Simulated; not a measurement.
# BSbC5: one candidate structure, part 2 of 2

Where does BSbC5 go from the start given, YbGa5Co type (P4/mmm, No. 123)?

DFT PBE, scalar-relativistic, plane waves, PAW. The steps go on from the part before.

## (4) The relaxation (candidate A)

input.yaml

```yaml
crystal:
  lattice:
    - [3.6223610658, 0.0, 0.0]
    - [0.0, 3.6223610658, 0.0]
    - [0.0, 0.0, 5.234936527]
  atoms:
    - { symbol: B, position: [0.0, 0.0, 0.0] }
    - { symbol: Sb, position: [0.0, 0.0, 0.5] }
    - { symbol: C, position: [0.5, 0.5, 0.0] }
    - { symbol: C, position: [0.5, 0.0, 0.1360133137] }
    - { symbol: C, position: [0.0, 0.5, 0.1360133137] }
    - { symbol: C, position: [0.5, 0.0, 0.8639866863] }
    - { symbol: C, position: [0.0, 0.5, 0.8639866863] }
basis:
  ecutwfc: 420
kpoints:
  mp_grid: { grid: [10, 10, 8] }
hamiltonian:
  xc: pbe
scf:
  occupations: { method: gaussian, width: 0.1 }
output:
  forces: true
  stress: true
  eigenvalues: true
relax:
  adjacent_minimum: "off"
  f_tol: 0.01
  max_steps: 80
  cell: { stress_tol: 0.05 }
```

Launch:

```bash
> dft run input.yaml --threads 1 --pin off --max-ram 2560MiB --backend cpu --events-out ev --progress --plain --runs-dir out
```

The log of the run:

```text
Warning: RAYON_NUM_THREADS=1 ignored (pool sized by the plan → 1); use --threads N
Engine: dft, x86_64-unknown-linux-gnu
Pseudopotentials: kind: paw
Pseudopotential: B, paw, valence charge 3, recommended cutoff 420 eV (normal), B.paw
Pseudopotential: Sb, paw, valence charge 15, recommended cutoff 420 eV (normal), Sb.paw
Pseudopotential: C, paw, valence charge 4, recommended cutoff 420 eV (normal), C.paw
Functional definition: PBE
  parameter kappa = 0.804
  parameter beta = 0.06672455060314922
  exchange = pbe_x(kappa = kappa, mu = beta*pi^2/3)
  correlation = pbe_c(beta = beta)
Crystal: 7 atoms, lattice volume = 68.690 Å³
Basis set: ecut = 420 eV, 1329 PW (Γ), exchange–correlation on 50×50×72 points (8 copies of the dense FFT grid, shifted against one another)
Bands: 26, of which v1, the nominal top of the filled ones, is band 19 counted from 1 (18 counted from 0)
Symmetry: 16 space group operations
Space group: P4/mmm (ITA 123), of the structure as read, at distance tolerance 4.1e-5 Å
k-points: 105 of 800
Non-local potential: B, projectors of the file, l = 0: 2, l = 1: 2, l = 2: 1
Non-local potential: Sb, projectors of the file, l = 0: 2, l = 1: 2, l = 2: 2, l = 3: 2
Non-local potential: C, projectors of the file, l = 0: 2, l = 1: 2, l = 2: 1
PAW form: soft (Blöchl's): semilocal exchange-correlation on the pseudo side does not see the compensation charge
PAW one-centre angular grid: B, 110 points (default); XC on 64 Gauss nodes
PAW one-centre angular grid: Sb, 590 points (default); XC on 64 Gauss nodes
PAW one-centre angular grid: C, 110 points (default); XC on 64 Gauss nodes
Initial density: superposition of atomic densities (neutral atoms: chi_scale 0, normalization atom), corrected by the library's trained network
Initial wavefunctions: pseudopotential atomic-orbital guess
Functional: x = pbe(κ = 0.804, μ = 0.2195149727645171), c = pbe(β = 0.06672455060314922)
SCF iter   1: F=—  HF=-7878.091174 eV  |F-HF|=—  |Δ(HF+E_count)|=         —  Δρ=1.03e-2  dr2=7.67e-2  ethr=1.77e-3  ⟨swp⟩=6.0  Hψ=12455  notcnv=0  defer=2
preconditioner: auto → LDOS  [metal: Δε(μ)=0.028 eV  Ē_g=10.633 eV  σ=0.100 eV  W_gap=0.16  n_scr=20 (ndim 8)  ℏωp=23.7 eV  f_vac=0.014  D(μ)=1.21/eV (n_scr^D=6)  β→1.0]
SCF iter   2: F=—  HF=-7878.082903 eV  |F-HF|=—  |Δ(HF+E_count)|=   8.27e-3  Δρ=4.89e-3  dr2=2.03e-2  ethr=2.02e-4  ⟨swp⟩=2.0  Hψ=5019  notcnv=0  defer=215
SCF iter   3: F=—  HF=-7878.077764 eV  |F-HF|=—  |Δ(HF+E_count)|=   5.14e-3  Δρ=1.23e-3  dr2=1.41e-3  ethr=5.35e-5  ⟨swp⟩=2.0  Hψ=3936  notcnv=0  defer=215
SCF iter   4: F=—  HF=-7878.077616 eV  |F-HF|=—  |Δ(HF+E_count)|=   1.48e-4  Δρ=2.49e-4  dr2=5.63e-5  ethr=3.70e-6  ⟨swp⟩=2.0  Hψ=3673  notcnv=0  defer=215
SCF iter   5: F=—  HF=-7878.077665 eV  |F-HF|=—  |Δ(HF+E_count)|=   4.86e-5  Δρ=9.57e-5  dr2=9.04e-6  ethr=1.48e-7  ⟨swp⟩=2.1  Hψ=3887  notcnv=0  defer=174
SCF iter   6: F=—  HF=-7878.077666 eV  |F-HF|=—  |Δ(HF+E_count)|=   1.39e-6  Δρ=2.43e-5  dr2=6.26e-7  ethr=2.38e-8  ⟨swp⟩=2.0  Hψ=3737  notcnv=0  defer=166
SCF iter   7: F=-7878.077667 eV  HF=-7878.077667 eV  |F-HF|=1.42e-9  |Δ(HF+E_count)|=   4.68e-7  Δρ=8.50e-6  dr2=4.00e-8  ethr=2.63e-10  ⟨swp⟩=9.7  Hψ=13285  notcnv=0
SCF 1 converged in 7 iterations: F = -7878.077667 eV  dr2 = 4.00e-8
relax step   1: F+E_penalty+E_count = -7878.07766653 eV  Δ(F+E_penalty+E_count) = +0.000e0 eV  max|allowed force component| = 4.137e-1 eV/Å  Δτ_max = 0.0000 Å  P = +0.414 GPa  Ω = 68.690 Å³  (7 SCF iters, dr2 threshold 1.00e-7 eV, accepted)
Crystal: 7 atoms, lattice volume = 68.515 Å³
Basis set: ecut = 420 eV, 1337 PW (Γ), exchange–correlation on 50×50×72 points (8 copies of the dense FFT grid, shifted against one another)
Initial density: handed on by an earlier stage of this run
Initial wavefunctions: those handed on with the density
iter 1 solved again at ethr=1.19e-5 eV; its pass at ethr=3.10e-3 eV (dr2=4.52e-3 eV) is discarded
SCF iter   1: F=—  HF=-7878.099507 eV  |F-HF|=—  |Δ(HF+E_count)|=         —  Δρ=3.22e-3  dr2=4.76e-3  ethr=1.19e-5  ⟨swp⟩=2.0  Hψ=16471  notcnv=0
preconditioner: auto → LDOS  [metal: Δε(μ)=0.021 eV  Ē_g=10.644 eV  σ=0.100 eV  W_gap=0.12  n_scr=20 (ndim 8)  ℏωp=23.7 eV  f_vac=0.020  D(μ)=1.09/eV (n_scr^D=2)  β→1.0]
SCF iter   2: F=—  HF=-7878.098731 eV  |F-HF|=—  |Δ(HF+E_count)|=   7.76e-4  Δρ=1.51e-3  dr2=1.84e-3  ethr=1.19e-5  ⟨swp⟩=2.0  Hψ=4136  notcnv=0
SCF iter   3: F=—  HF=-7878.098322 eV  |F-HF|=—  |Δ(HF+E_count)|=   4.08e-4  Δρ=3.38e-4  dr2=8.68e-5  ethr=4.84e-6  ⟨swp⟩=2.0  Hψ=4027  notcnv=0
SCF iter   4: F=—  HF=-7878.098328 eV  |F-HF|=—  |Δ(HF+E_count)|=   5.63e-6  Δρ=4.60e-5  dr2=1.40e-6  ethr=2.28e-7  ⟨swp⟩=2.0  Hψ=3805  notcnv=0
SCF iter   5: F=-7878.098329 eV  HF=-7878.098329 eV  |F-HF|=9.73e-8  |Δ(HF+E_count)|=   9.21e-7  Δρ=1.10e-5  dr2=1.92e-7  ethr=1.84e-9  ⟨swp⟩=6.5  Hψ=11858  notcnv=0
SCF 2 converged in 5 iterations: F = -7878.098329 eV  dr2 = 1.92e-7
relax step   2: F+E_penalty+E_count = -7878.09832877 eV  Δ(F+E_penalty+E_count) = -2.066e-2 eV  max|allowed force component| = 1.463e-1 eV/Å  Δτ_max = 0.0050 Å  P = +1.034 GPa  Ω = 68.515 Å³  energy of the carried Pulay correction = +3.743e-4 eV  (5 SCF iters, dr2 threshold 7.00e-7 eV, accepted)
Crystal: 7 atoms, lattice volume = 69.287 Å³
iter 1 solved again at ethr=6.35e-6 eV; its pass at ethr=3.10e-3 eV (dr2=2.41e-3 eV) is discarded
SCF iter   1: F=—  HF=-7878.101476 eV  |F-HF|=—  |Δ(HF+E_count)|=         —  Δρ=1.73e-3  dr2=2.37e-3  ethr=6.35e-6  ⟨swp⟩=2.0  Hψ=16164  notcnv=0
preconditioner: auto → LDOS  [metal: Δε(μ)=0.009 eV  Ē_g=10.576 eV  σ=0.100 eV  W_gap=0.05  n_scr=20 (ndim 8)  ℏωp=23.6 eV  f_vac=0.025  D(μ)=1.17/eV (n_scr^D=6)  β→1.0]
SCF iter   2: F=—  HF=-7878.100969 eV  |F-HF|=—  |Δ(HF+E_count)|=   5.07e-4  Δρ=4.54e-4  dr2=2.81e-4  ethr=6.24e-6  ⟨swp⟩=2.0  Hψ=4043  notcnv=0
SCF iter   3: F=—  HF=-7878.100920 eV  |F-HF|=—  |Δ(HF+E_count)|=   4.92e-5  Δρ=9.79e-5  dr2=9.46e-6  ethr=7.40e-7  ⟨swp⟩=2.0  Hψ=3969  notcnv=0
SCF iter   4: F=-7878.100918 eV  HF=-7878.100918 eV  |F-HF|=2.76e-8  |Δ(HF+E_count)|=   1.64e-6  Δρ=1.59e-5  dr2=2.39e-7  ethr=1.84e-9  ⟨swp⟩=6.9  Hψ=12468  notcnv=0
SCF 3 converged in 4 iterations: F = -7878.100918 eV  dr2 = 2.39e-7
relax step   3: F+E_penalty+E_count = -7878.10091801 eV  Δ(F+E_penalty+E_count) = -2.589e-3 eV  max|allowed force component| = 4.304e-3 eV/Å  Δτ_max = 0.0028 Å  P = -0.211 GPa  Ω = 69.287 Å³  energy of the carried Pulay correction = -1.265e-3 eV  (4 SCF iters, dr2 threshold 7.00e-7 eV, accepted)
Crystal: 7 atoms, lattice volume = 69.171 Å³
iter 1 solved again at ethr=9.46e-8 eV; its pass at ethr=3.10e-3 eV (dr2=3.60e-5 eV) is discarded
SCF iter   1: F=—  HF=-7878.101233 eV  |F-HF|=—  |Δ(HF+E_count)|=         —  Δρ=1.64e-4  dr2=3.30e-5  ethr=9.46e-8  ⟨swp⟩=2.1  Hψ=14794  notcnv=0
preconditioner: auto → LDOS  [metal: Δε(μ)=0.002 eV  Ē_g=10.588 eV  σ=0.100 eV  W_gap=0.01  n_scr=20 (ndim 8)  ℏωp=23.6 eV  f_vac=0.023  D(μ)=1.20/eV (n_scr^D=6)  β→1.0]
SCF iter   2: F=—  HF=-7878.101244 eV  |F-HF|=—  |Δ(HF+E_count)|=   1.08e-5  Δρ=6.35e-5  dr2=5.45e-6  ethr=8.70e-8  ⟨swp⟩=2.0  Hψ=3910  notcnv=0
SCF iter   3: F=—  HF=-7878.101242 eV  |F-HF|=—  |Δ(HF+E_count)|=   1.22e-6  Δρ=1.26e-5  dr2=1.66e-7  ethr=1.43e-8  ⟨swp⟩=2.0  Hψ=3871  notcnv=0
SCF iter   4: F=-7878.101242 eV  HF=-7878.101242 eV  |F-HF|=1.33e-9  |Δ(HF+E_count)|=   2.38e-8  Δρ=2.45e-6  dr2=4.98e-9  ethr=4.09e-10  ⟨swp⟩=4.2  Hψ=8740  notcnv=0
the search or the solves at the SCF's close seem to have found levels that the self-consistency loop had missed (the run counts 1). By its estimate they hold under 1e-12 electrons; where the run keeps them, the occupations were computed again with them
SCF 4 converged in 4 iterations: F = -7878.101242 eV  dr2 = 4.98e-9
relax step   4: F+E_penalty+E_count = -7878.10124240 eV  Δ(F+E_penalty+E_count) = -3.244e-4 eV  max|allowed force component| = 1.880e-3 eV/Å  Δτ_max = 0.0005 Å  P = +0.003 GPa  Ω = 69.171 Å³  energy of the carried Pulay correction = -1.021e-3 eV  (4 SCF iters, dr2 threshold 1.55e-7 eV, accepted)
Initial wavefunctions: pseudopotential atomic-orbital guess (no wavefunctions were taken with the density)
iter 1 solved again at ethr=9.77e-8 eV; its pass at ethr=3.10e-3 eV (dr2=3.71e-5 eV) is discarded
SCF iter   1: F=—  HF=-7878.102218 eV  |F-HF|=—  |Δ(HF+E_count)|=         —  Δρ=6.62e-5  dr2=3.28e-7  ethr=9.77e-8  ⟨swp⟩=3.1  Hψ=19521  notcnv=0
preconditioner: auto → LDOS  [metal: Δε(μ)=0.001 eV  Ē_g=10.588 eV  σ=0.100 eV  W_gap=0.01  n_scr=20 (ndim 8)  ℏωp=23.6 eV  f_vac=0.023  D(μ)=1.20/eV (n_scr^D=6)  β→1.0]
SCF iter   2: F=—  HF=-7878.102236 eV  |F-HF|=—  |Δ(HF+E_count)|=   1.77e-5  Δρ=7.83e-6  dr2=4.28e-8  ethr=8.64e-10  ⟨swp⟩=2.0  Hψ=4672  notcnv=0
SCF iter   3: F=—  HF=-7878.102236 eV  |F-HF|=—  |Δ(HF+E_count)|=   5.56e-9  Δρ=3.94e-6  dr2=1.35e-8  ethr=1.13e-10  ⟨swp⟩=2.0  Hψ=4111  notcnv=0
SCF iter   4: F=—  HF=-7878.102236 eV  |F-HF|=—  |Δ(HF+E_count)|=   2.77e-9  Δρ=1.66e-6  dr2=2.23e-9  ethr=3.56e-11  ⟨swp⟩=2.3  Hψ=3609  notcnv=0
SCF iter   5: F=—  HF=-7878.102236 eV  |F-HF|=—  |Δ(HF+E_count)|=  5.75e-10  Δρ=3.61e-7  dr2=1.06e-10  ethr=5.86e-12  ⟨swp⟩=2.2  Hψ=3897  notcnv=0
SCF iter   6: F=-7878.102236 eV  HF=-7878.102236 eV  |F-HF|=1.82e-12  |Δ(HF+E_count)|=  2.36e-11  Δρ=3.97e-8  dr2=1.24e-12  ethr=1.00e-12  ⟨swp⟩=4.3  Hψ=8707  notcnv=0
SCF 5 converged in 6 iterations: F = -7878.102236 eV  dr2 = 1.24e-12
relax step   5: F+E_penalty+E_count = -7878.10223559 eV  Δ(F+E_penalty+E_count) = -9.932e-4 eV  max|allowed force component| = 2.468e-3 eV/Å  Δτ_max = 0.0000 Å  P = +0.017 GPa  Ω = 69.171 Å³  stress off target by 2.55e-2 GPa  SCF on the basis re-selected at this cell (its energy is not comparable with the rows above)  (6 SCF iters)
basis re-selected at this cell: Δ(F+E_penalty+E_count) = -9.932e-4 eV, ΔP = +0.013 GPa vs the last step (what re-selecting the basis moved, of the pressure what is left beyond the Pulay correction that the steps carried, after the strain that the cell walked since its last selection, with what the two solves' SCF thresholds leave and, on support functions, any second-order correction that the steps lacked; it is no measure of the basis error at this ecutwfc). This SCF's stress stands 2.55e-2 GPa from its target on what of the cell is left free (relax.cell.stress_tol is 5.00e-2 GPa) and its largest allowed force component is 2.47e-3 eV/Å (relax.f_tol is 1.00e-2 eV/Å): within both
SCF converged after 6 iterations
Free energy (F): -7878.102236 eV
Harris-Foulkes:  -7878.102236 eV  (|F-HF|=1.82e-12)
Internal energy: -7878.096255 eV  (E = F + TS)
E sigma→0 (E₀):  -7878.099245 eV
Entropy (-TS):   -0.005981 eV (-0.854 meV/atom)
Fermi energy:    11.348763 eV
--- Per-component energies (eV) ---
  E_band       = -89.101928
  E_kinetic    = 679.244732
  E_local      = -1916.291709  (includes V_loc(G=0)·N_el)
  E_nonlocal   = 509.198577
  E_hartree    = 792.707841
  E_xc         = -406.847874
  E_vxc        = -426.939859  (∫ρ·V_xc dr)
  E_paw        = -5142.714356  (= ΣΔE_a)
  E_vpaw       = -519.729351  (= ΣTr[D̂ρ^β])
  E_aug_tail   = 0.000022  (compensation charges beyond the density's cutoff)
  E_ewald      = -2393.393488
  E_smearing   = -0.005981  (= −TS)
  E_closure    = 0.000000  (closes the sum)
  Σ components = -7878.102236   (vs F -7878.102236, Δ=0.00e0)
--- Forces (eV/Å), atoms counted from 1 ---
  atom   1  B     -0.00000000    -0.00000000     0.00000000
  atom   2  Sb    -0.00000000    -0.00000000     0.00000000
  atom   3  C      0.00000000     0.00000000     0.00000000
  atom   4  C      0.00000000     0.00000000    -0.00246830
  atom   5  C      0.00000000     0.00000000    -0.00246830
  atom   6  C      0.00000000     0.00000000     0.00246830
  atom   7  C      0.00000000     0.00000000     0.00246830
  max |Σ_I F_I| component: 8.68e-30 eV/Å
--- Stress (GPa, compression-positive) ---
        0.012186       0.000000       0.000000
        0.000000       0.012186       0.000000
        0.000000       0.000000       0.025511
  P = ⅓ Tr σ = 0.0166 GPa (0.166 kbar)
--- Band table (eV; the first three rows and the last of 105) ---
  k-point 0: bands = ["-18.8614", "-18.8318", "-18.8151", "-18.8151", "-18.8127", "-8.6397", "-3.0358", "-0.2632", "-0.1910", "1.2861", "1.2861", "4.2306", "6.4592", "6.8558", "6.8558", "8.5049", "9.7556", "9.9290", "10.3020", "10.3020", "11.6763", "12.3529", "12.3529", "14.5005", "15.2953", "15.2953"]
  k-point 1: bands = ["-18.8612", "-18.8318", "-18.8152", "-18.8152", "-18.8127", "-8.6289", "-3.0353", "-1.1042", "0.8240", "1.2999", "1.2999", "4.2385", "6.3946", "6.8649", "6.8649", "8.6109", "8.9088", "9.9422", "9.9422", "10.4408", "11.7083", "12.8434", "12.8434", "14.4705", "15.2867", "15.2867"]
  k-point 2: bands = ["-18.8608", "-18.8318", "-18.8154", "-18.8154", "-18.8127", "-8.6021", "-3.0338", "-1.7679", "1.3339", "1.3339", "1.9985", "4.2686", "6.2582", "6.8893", "6.8893", "7.7362", "8.8516", "9.3582", "9.3582", "10.7359", "11.7029", "13.7607", "13.7607", "14.4815", "15.3117", "15.3117"]
  k-point 104: bands = ["-18.8462", "-18.8273", "-18.8261", "-18.8261", "-18.7866", "-5.7189", "-5.7189", "-2.4914", "-1.1905", "1.0045", "2.7691", "2.7691", "5.8961", "7.6064", "7.6064", "9.2393", "9.9311", "10.3550", "11.9436", "11.9436", "12.5025", "12.9767", "12.9767", "14.6731", "15.8254", "15.8254"]
--- Relaxed structure (4 steps of the walk, 4 accepted, 1 SCFs on fresh bases) ---
  F+E_penalty+E_count = -7878.10223559 eV   max|allowed force component| = 2.468e-3 eV/Å   (the final SCF, on the basis selected at the relaxed cell)
  cell:  # Å, volume = 69.1711 Å³
    - [3.659690750002852, -3.1940020952422784e-34, 0.0]
    - [-3.1940020952422784e-34, 3.659690750002852, 0.0]
    - [0.0, 0.0, 5.1645927355248284]
  atoms:
    - { symbol: B, position: [1.4775428539110152e-35, 3.263648874100636e-36, 3.846308947482339e-20] }
    - { symbol: Sb, position: [-3.756163158737641e-35, -1.7208330427076083e-36, 0.5] }
    - { symbol: C, position: [0.5000000000000001, 0.5000000000000001, 3.846308947482339e-20] }
    - { symbol: C, position: [0.5000000000000001, -1.513146296173941e-36, 0.13652322454534177] }
    - { symbol: C, position: [8.129452650032484e-36, 0.5000000000000001, 0.13652322454534177] }
    - { symbol: C, position: [0.5000000000000001, -2.7592667753759976e-36, 0.8634767754546583] }
    - { symbol: C, position: [7.714079156965129e-36, 0.5000000000000001, 0.8634767754546583] }
```

Wall time 53 s (1 thread of AMD EPYC 7R43 (Zen 3), shared host); peak memory 0.5 GiB.

Relaxation path:

```
step  energy from step 1 (eV/cell)  largest force component (eV/Å)  pressure (GPa)  volume (Å³)
   1                        0.0000                          0.4137            0.41        68.69
   2                       -0.0207                          0.1463            1.03        68.51
   3                       -0.0233                          0.0043           -0.21        69.29
   4                       -0.0236                          0.0019            0.00        69.17
   5                       -0.0246                          0.0025            0.02        69.17
```

Step 1 is the start. Step 5 repeats the geometry before it on a plane-wave basis chosen anew for that cell, so its energy need not be comparable with the rows above.

|  | before | after | change |
| --- | --- | --- | --- |
| a (Å) | 3.622 | 3.660 | +1.0 % |
| b (Å) | 3.622 | 3.660 | +1.0 % |
| c (Å) | 5.235 | 5.165 | -1.3 % |
| volume (Å³/atom) | 9.81 | 9.88 | +0.7 % |
| shortest distance (Å) | 1.424 | 1.410 | -1.0 % |
| space group (0.01 Å) | P4/mmm | P4/mmm | same |

The run keeps the 16 symmetry operations of the start, so it could not have lowered the symmetry.

## (5) Variant: ecutwfc 58.8 Ry, xc_grid 3

input.yaml

```yaml
crystal:
  lattice:
    - [3.65969075, 0.0, 0.0]
    - [0.0, 3.65969075, 0.0]
    - [0.0, 0.0, 5.1645927355]
  atoms:
    - { symbol: B, position: [0.0, 0.0, 0.0] }
    - { symbol: Sb, position: [0.0, 0.0, 0.5] }
    - { symbol: C, position: [0.5, 0.5, 0.0] }
    - { symbol: C, position: [0.5, 0.0, 0.1365232245] }
    - { symbol: C, position: [0.0, 0.5, 0.1365232245] }
    - { symbol: C, position: [0.5, 0.0, 0.8634767755] }
    - { symbol: C, position: [0.0, 0.5, 0.8634767755] }
basis:
  ecutwfc: "58.8 Ry"
  xc_grid: 3
kpoints:
  mp_grid: { grid: [10, 10, 8] }
hamiltonian:
  xc: pbe
scf:
  occupations: { method: gaussian, width: 0.1 }
output:
  forces: true
  eigenvalues: true
  stress: true
```

Launch:

```bash
> dft run input.yaml --threads 1 --pin off --max-ram 2560MiB --backend cpu --events-out ev --progress --plain --runs-dir out
```

The log of the run, shortened:

```text
Warning: RAYON_NUM_THREADS=1 ignored (pool sized by the plan → 1); use --threads N
[...]
Pseudopotentials: kind: paw
Pseudopotential: B, paw, valence charge 3, recommended cutoff 420 eV (normal), B.paw
Pseudopotential: Sb, paw, valence charge 15, recommended cutoff 420 eV (normal), Sb.paw
Pseudopotential: C, paw, valence charge 4, recommended cutoff 420 eV (normal), C.paw
Functional definition: PBE
[...]
Crystal: 7 atoms, lattice volume = 69.171 Å³
Basis set: ecut = 800.0147556320471 eV, 3579 PW (Γ), exchange–correlation on 108×108×144 points (27 copies of the dense FFT grid, shifted against one another)
Bands: 26, of which v1, the nominal top of the filled ones, is band 19 counted from 1 (18 counted from 0)
Symmetry: 16 space group operations
Space group: P4/mmm (ITA 123), of the structure as read, at distance tolerance 4.1e-5 Å
k-points: 105 of 800
[...]
SCF converged after 6 iterations
Free energy (F): -7878.119172 eV
[...]
E sigma→0 (E₀):  -7878.116183 eV
Entropy (-TS):   -0.005979 eV (-0.854 meV/atom)
Fermi energy:    11.348270 eV
[...]
--- Forces (eV/Å), atoms counted from 1 ---
  atom   1  B      0.00000000     0.00000000     0.00000000
  atom   2  Sb     0.00000000     0.00000000     0.00000000
  atom   3  C      0.00000000    -0.00000000    -0.00000000
  atom   4  C     -0.00000000     0.00000000    -0.00503333
  atom   5  C     -0.00000000     0.00000000    -0.00503333
  atom   6  C      0.00000000     0.00000000     0.00503333
  atom   7  C      0.00000000     0.00000000     0.00503333
[...]
--- Stress (GPa, compression-positive) ---
        0.001643      -0.000000       0.000000
       -0.000000       0.001643       0.000000
        0.000000       0.000000       0.015523
  P = ⅓ Tr σ = 0.0063 GPa (0.063 kbar)
--- Band table (eV; the first three rows and the last of 105) ---
[... band rows left out ...]
[...]
```

Wall time 24 s (1 thread of AMD EPYC 7R43 (Zen 3), shared host); peak memory 0.71 GiB.

```
    run     ending  energy change  pressure (GPa)  gap (eV)  force (eV/Å)  cycles  time
 step 4  converged              0             0.0      0.00          0.00       -  53 s
variant  converged  -2.4 meV/atom             0.0      0.00          0.01       6  24 s
```

Changing the cutoff and numerical grids moves the energy by -2.4 meV/atom.

## (6) What came out

What follows sums up all 2 parts.

Formation energies count from the elements, computed with the same settings in runs not shown here.

Rows marked E are candidates relaxed earlier by the same steps.

```
candidate                           start  space group at the end  atoms  volume (Å³/atom)  energy above the lowest (meV/atom)  gap on the mesh (eV)  formation energy (eV/atom)
       E1  ZnPd5Se type (P4/mmm, No. 123)                  P4/mmm      7              9.80                                 0.0                  0.00                      +2.414
        A  YbGa5Co type (P4/mmm, No. 123)                  P4/mmm      7              9.88                                17.6                  0.00                      +2.432
```

In words: E1 (P4/mmm) is lowest, 18 meV/atom under A. Other structures, not tried here, may lie lower. The lowest formation energy here, +2.41 eV/atom, is positive, so the elements lie lower than the structures tried; another structure of the compound can lie lower. The runs treat Sb without spin-orbit coupling.
